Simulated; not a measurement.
# MnS: is there a lower state than plain starts find?

Method: DFT LDA, PAW, plane waves, scalar-relativistic.

### Step 1. Starting point

Symmetry: P6_3mc, No. 186, hexagonal system. Conventional cell: a = 3.976 Å, b = 3.976 Å, c = 6.432 Å, α = 90.00°, β = 90.00°, γ = 120.00°. Around Mn (site symmetry 3m) lie 4 S at 2.41 to 2.48 Å. S (site symmetry 3m) has 4 Mn at 2.41 to 2.48 Å as nearest neighbours.

Coordinates:

```
CELL_PARAMETERS angstrom
3.97600 0.00000 0.00000
-1.98800 3.44332 0.00000
0.00000 0.00000 6.43200
ATOMIC_POSITIONS crystal
Mn 0.33333 0.66667 0.00000
Mn 0.66667 0.33333 0.50000
S 0.33333 0.66667 0.38500
S 0.66667 0.33333 0.88500
```

Atoms are counted from 1 in the order of input.yaml (S4 and so on).

Known so far: 8 plain starts ended in 3 states. The lowest came from “opposed moments +-, plain SCF [Mn1 4.50, Mn2 -4.50 μB]”: antiferromagnetic, site moments Mn1 3.96, Mn2 -3.96 μB, total 0.00 μB per cell, a gap of 0.45 eV on the k-mesh, free energy -9422.3537 eV.

Runs to come: parallel moments, default search for lower states; opposed moments +-, default search for lower states; the moments typed in its input, symmetry off, plain SCF; the moments typed in its input, standard search for lower states; the moments typed in its input, symmetry off, default search.

A plain SCF has the search for lower states switched off and ends at the first converged state. The default search lets the program follow hints of a lower state (another filling of open shells, a soft direction), where it sees any. The standard and full searches may also try other magnetic orders and fillings, and need not reach the lowest state. With a search on, the program may also reshape the start on open shells. 

Site moments are integrals over atomic spheres and don't add up to the total.

### Step 2. Parallel moments, default search for lower states

input.yaml

```yaml
crystal:
  lattice:
    - [3.9760013, 0.0, 0.0]
    - [-1.98800065, 3.44331813, 0.0]
    - [0.0, 0.0, 6.432]
  atoms:
    - { symbol: Mn, position: [0.33333333, 0.66666667, 0.0], spin: 4.5 }
    - { symbol: Mn, position: [0.66666667, 0.33333333, 0.5], spin: 4.5 }
    - { symbol: S, position: [0.33333333, 0.66666667, 0.385] }
    - { symbol: S, position: [0.66666667, 0.33333333, 0.885] }
magnetization:
  spin_polarized: true
hamiltonian:
  xc: lda
  pseudopotentials: { kind: paw }
basis:
  ecutwfc: 420
kpoints:
  mp_grid: { grid: [7, 7, 4] }
scf:
  occupations: { method: fermi_dirac, width: 0.1 }
output:
  forces: true
  stress: true
```

Q: Estimate wall time and peak memory on 2 threads of an x86-64 CPU, shared host.

About 17 s, with a peak of 0.41 GiB.
